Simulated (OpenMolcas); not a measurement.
**GaHSF (SMILES [F][Ga][SH]) in OpenMolcas**

Aim: the vertical excitations of GaHSF.

Program for the calculation: OpenMolcas 26.06.

### 1 The system as given

GaHSF has 4 atoms, charge 0, and is taken as a doublet. SMILES: `[F][Ga][SH]`. The shape comes from GFN2-xTB, which is rough for such elements, and wasn't checked as a minimum.

Bond lengths: F1–Ga2 1.805 Å, Ga2–S3 2.394 Å, S3–H4 1.329 Å. Angles: F1–Ga2–S3 107.3°, Ga2–S3–H4 87.9°.

### 2 The input as written

The input, step13.input:

```
&gateway
  coord
  4
  angstrom
  F        0.293550      -0.238760       1.815940
  Ga      -0.999050       0.397600       0.728430
  S       -0.208840       0.175350      -1.520180
  H        0.914330      -0.334190      -1.024190
  basis = ANO-RCC-VDZP
  group = NoSym

&seward

&rasscf
  fileorb = $CurrDir/step2.RasOrb
  spin = 2
  nactel = 3 0 0
  inactive = 27
  ras2 = 67
  ciroot = 5 5 1
  orblisting = Nothing
  orbappear = Compact

&caspt2
  multistate = all
```

Launch:

```sh
$ export MOLCAS_MEM=1860
$ pymolcas step13.input > step13.log
```

What it wrote:

```text
--- Start Module: gateway ---

                                              &GATEWAY

                       available to each process: 1.9 GB of memory, 1 thread

++    Symmetry information:
      ---------------------

                    Character Table for C1

                             E
                    a        1  x, y, xy, Rz, z, xz, Ry, yz, Rx, I
--

++    Basis set information:
      ----------------------

      Basis set label: F.ANO-RCC...3S2P1D.

      Electronic valence basis set:
      ------------------
      Associated Effective Charge   9.000000 au
      Associated Actual Charge      9.000000 au
      Nuclear Model: Point charge

      Shell  nPrim  nBasis  Cartesian Spherical Contaminant
         s      14       3        X
         p       9       2        X
         d       4       1                 X

      Basis set label: GA.ANO-RCC...5S4P2D.

      Electronic valence basis set:
      ------------------
      Associated Effective Charge  31.000000 au
      Associated Actual Charge     31.000000 au
      Nuclear Model: Point charge

      Shell  nPrim  nBasis  Cartesian Spherical Contaminant
         s      20       5        X
         p      17       4        X
         d      11       2                 X

      Basis set label: S.ANO-RCC...4S3P1D.

[... 86 lines left out ...]
                   Integrals are discarded if absolute value <: 1.00E-14
                   Integral cutoff threshold is set to       <: 1.00E-16

            Nuclear Potential Energy            227.94827146 au

      Basis set specifications :
      Symmetry species         a
      Basis functions           64

--- Stop Module: seward /rc=_RC_ALL_IS_WELL_ ---
--- Module seward spent 13 seconds ---

--- Start Module: rasscf ---

                                              &RASSCF

                       available to each process: 1.9 GB of memory, 1 thread

 ****************** ERROR *******************
 ###############################################################################
 ###    ERROR: Erroneous nr of orbitals.                                     ###
 ###############################################################################
 Inappropriate nr of orbitals. One or more of
 these orbital counts is wrong or too large.
  Negative values.
    All orbitals:  64
          Frozen:   0
        Inactive:  27
          Active:  67
           RAS-1:   0
           RAS-2:  67
           RAS-3:   0
       Secondary: -30
         Deleted:   0
 Basis functions:  64
  Have you used a too small basis set?
 ********************************************
--- Stop Module: rasscf /rc=_RC_INPUT_ERROR_ ---

.####################.
.# User input error #.
.####################.

    Timing: Wall=13.84 User=12.55 System=0.93
```

Run time: 14 s. Hardware: 1 thread of Intel Xeon Platinum 8259CL at 2.50GHz (Skylake/Cascade Lake), shared host; peak memory 0.41 GiB.

### 3 What went wrong

The program broke off before the end.

The log says `ERROR: Erroneous nr of orbitals.`. Cause: the active space holds more orbitals than the basis has.
